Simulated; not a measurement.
**ZrPt2Cl3: from a guess to a relaxed structure**

Aim: relax a trial structure of ZrPt2Cl3 and see where it ends.

Computed with an electronic-structure code (DFT PBE, scalar-relativistic, plane waves, PAW, unless a step's input says otherwise).

2 further runs of the same task are left out: 1 that didn't finish, 1 set aside as unsound or not needed.

### 1 Starting point

Symmetry: P-3m1, No. 164, trigonal system. Conventional cell: a = 4.710 Å, b = 4.710 Å, c = 5.768 Å, α = 90.00°, β = 90.00°, γ = 120.00°. Zr (site symmetry -3m) is surrounded by 8 Cl at 2.88 Å. Pt (site symmetry 3m) is surrounded by 8 Cl at 2.88 Å. Cl (site symmetry 3m) is surrounded by 5 Pt at 2.88 Å and 3 Zr at 2.88 Å. Around Cl (site symmetry -3m) lie 6 Pt at 2.88 Å and 2 Zr at 2.88 Å.

As a file:

```
CELL_PARAMETERS angstrom
4.70993 0.00000 0.00000
-2.35497 4.07892 0.00000
0.00000 0.00000 5.76846
ATOMIC_POSITIONS crystal
Zr 0.00000 0.00000 0.00000
Pt 0.66667 0.33333 0.33333
Pt 0.33333 0.66667 0.66667
Cl 0.66667 0.33333 0.83333
Cl 0.33333 0.66667 0.16667
Cl 0.00000 0.00000 0.50000
```

A structure generator made this guess: ordered mixture on the cation sites of caesium chloride (P-3m1, No. 164). Lengths come from tabulated atomic sizes and are only a guess.

### 2 The guess as it stands, on a coarse mesh

The input, input.yaml:

```yaml
crystal:
  lattice:
    - [4.70993158, 0.0, 0.0]
    - [-2.35496579, 4.0789204, 0.0]
    - [0.0, 0.0, 5.76846454]
  atoms:
    - { symbol: Zr, position: [0.0, 0.0, 0.0] }
    - { symbol: Pt, position: [0.66666667, 0.33333333, 0.33333333] }
    - { symbol: Pt, position: [0.33333333, 0.66666667, 0.66666667] }
    - { symbol: Cl, position: [0.66666667, 0.33333333, 0.83333333] }
    - { symbol: Cl, position: [0.33333333, 0.66666667, 0.16666667] }
    - { symbol: Cl, position: [0.0, 0.0, 0.5] }
basis:
  ecutwfc: 420
kpoints:
  mp_grid: { grid: [6, 6, 4] }
hamiltonian:
  xc: pbe
scf:
  occupations: { method: gaussian, width: 0.1 }
  lower_state_search: "off"
output:
  forces: true
  stress: true
  eigenvalues: true
```

Launch:

```
$ dft run input.yaml --threads 1 --pin off --max-ram 2560MiB --backend cpu --events-out ev --progress --plain --runs-dir out
```

The log of the run, shortened:

```text
Warning: RAYON_NUM_THREADS=1 ignored (pool sized by the plan → 1); use --threads N
[...]
Pseudopotentials: kind: paw
Pseudopotential: Zr, paw, valence charge 12, recommended cutoff 420 eV (normal), Zr.paw
Pseudopotential: Pt, paw, valence charge 18, recommended cutoff 420 eV (normal), Pt.paw
Pseudopotential: Cl, paw, valence charge 7, recommended cutoff 420 eV (normal), Cl.paw
Functional definition: PBE
[...]
Crystal: 6 atoms, lattice volume = 110.820 Å³
Basis set: ecut = 420 eV, 2173 PW (Γ), exchange–correlation on 64×64×80 points (8 copies of the dense FFT grid, shifted against one another)
Bands: 42, of which v1, the nominal top of the filled ones, is band 35 counted from 1 (34 counted from 0)
[...]
SCF converged after 7 iterations
Free energy (F): -32467.968246 eV
[...]
E sigma→0 (E₀):  -32467.957323 eV
Entropy (-TS):   -0.021846 eV (-3.641 meV/atom)
Fermi energy:    13.318340 eV
[...]
--- Forces (eV/Å), atoms counted from 1 ---
  atom   1  Zr     0.00000000    -0.00000000     0.00000000
  atom   2  Pt    -0.00000000     0.00000000    -0.41582397
  atom   3  Pt     0.00000000    -0.00000000     0.41582397
  atom   4  Cl     0.00000000     0.00000000     0.78677787
  atom   5  Cl    -0.00000000    -0.00000000    -0.78677787
  atom   6  Cl    -0.00000000     0.00000000     0.00000000
[...]
--- Stress (GPa, compression-positive) ---
       -3.675871       0.000000      -0.000000
        0.000000      -3.675871       0.000000
       -0.000000       0.000000      -7.604582
  P = ⅓ Tr σ = -4.9854 GPa (-49.854 kbar)
--- Band table (eV; the first three rows and the last of 24) ---
[...]
```

Wall time 5.1 s (1 thread of Intel Xeon at 2.70GHz, shared host); peak memory 0.44 GiB.

The probe gives pressure -5.0 GPa, largest force 0.79 eV/Å, gap on this mesh none (metal). A guess like this is first relaxed loosely on the coarse mesh.

### 3 Spin check on a coarse mesh

Changes to input.yaml since step 2:

```diff
@@ -7,4 +7,4 @@
     - { symbol: Zr, position: [0.0, 0.0, 0.0] }
-    - { symbol: Pt, position: [0.66666667, 0.33333333, 0.33333333] }
-    - { symbol: Pt, position: [0.33333333, 0.66666667, 0.66666667] }
+    - { symbol: Pt, position: [0.66666667, 0.33333333, 0.33333333], spin: 1.0 }
+    - { symbol: Pt, position: [0.33333333, 0.66666667, 0.66666667], spin: 1.0 }
     - { symbol: Cl, position: [0.66666667, 0.33333333, 0.83333333] }
@@ -25 +25,4 @@
   eigenvalues: true
+  populations: true
+magnetization:
+  spin_polarized: true
```

Launch:

```
$ dft run input.yaml --threads 1 --pin off --max-ram 2560MiB --backend cpu --events-out ev --progress --plain --runs-dir out
```

The log of the run, shortened:

```text
[...]
SCF converged after 16 iterations
Magnetization: 0.0000 μB (34.5000 up, 34.5000 down)
Absolute magnetization: 0.0000 μB (∫|ρ↑−ρ↓|, with the PAW one-centre terms)
Spin contamination: 0.0000 ħ² per cell (⟨S²⟩ above its minimum at these occupations)
[...]
       -0.000000       0.000000      -7.604547
  P = ⅓ Tr σ = -4.9856 GPa (-49.856 kbar)
--- Band table (eV; the first three rows and the last of 48) ---
[...]
--- Löwdin populations: 6 sites ---
  site symbol       q [e]    m [muB]
     0     Zr     11.2272     0.0000
     1     Pt     17.9278     0.0000
     2     Pt     17.9278     0.0000
     3     Cl      7.1526     0.0000
     4     Cl      7.1526     0.0000
     5     Cl      7.1905     0.0000
  spilling = 0.006107 (of n_electrons = 69.000000)
```

Wall time 23 s (1 thread of Intel Xeon at 2.70GHz, shared host); peak memory 0.52 GiB.

By site:

```
atom  Löwdin electrons
 Zr1             11.23
 Pt2             17.93
 Pt3             17.93
 Cl4              7.15
 Cl5              7.15
 Cl6              7.19
```

The Löwdin counts miss 0.42 of the 69 electrons, which the atomic orbitals do not span, so they are no charges.

The same cell is solved with trial moments on Pt. The largest site moment that stays is 0.00 μB and the cell's total 0.00 μB. The workflow keeps spin only above 0.25 μB on a site, so the next run goes without spin.

[end of part 1 of 4]
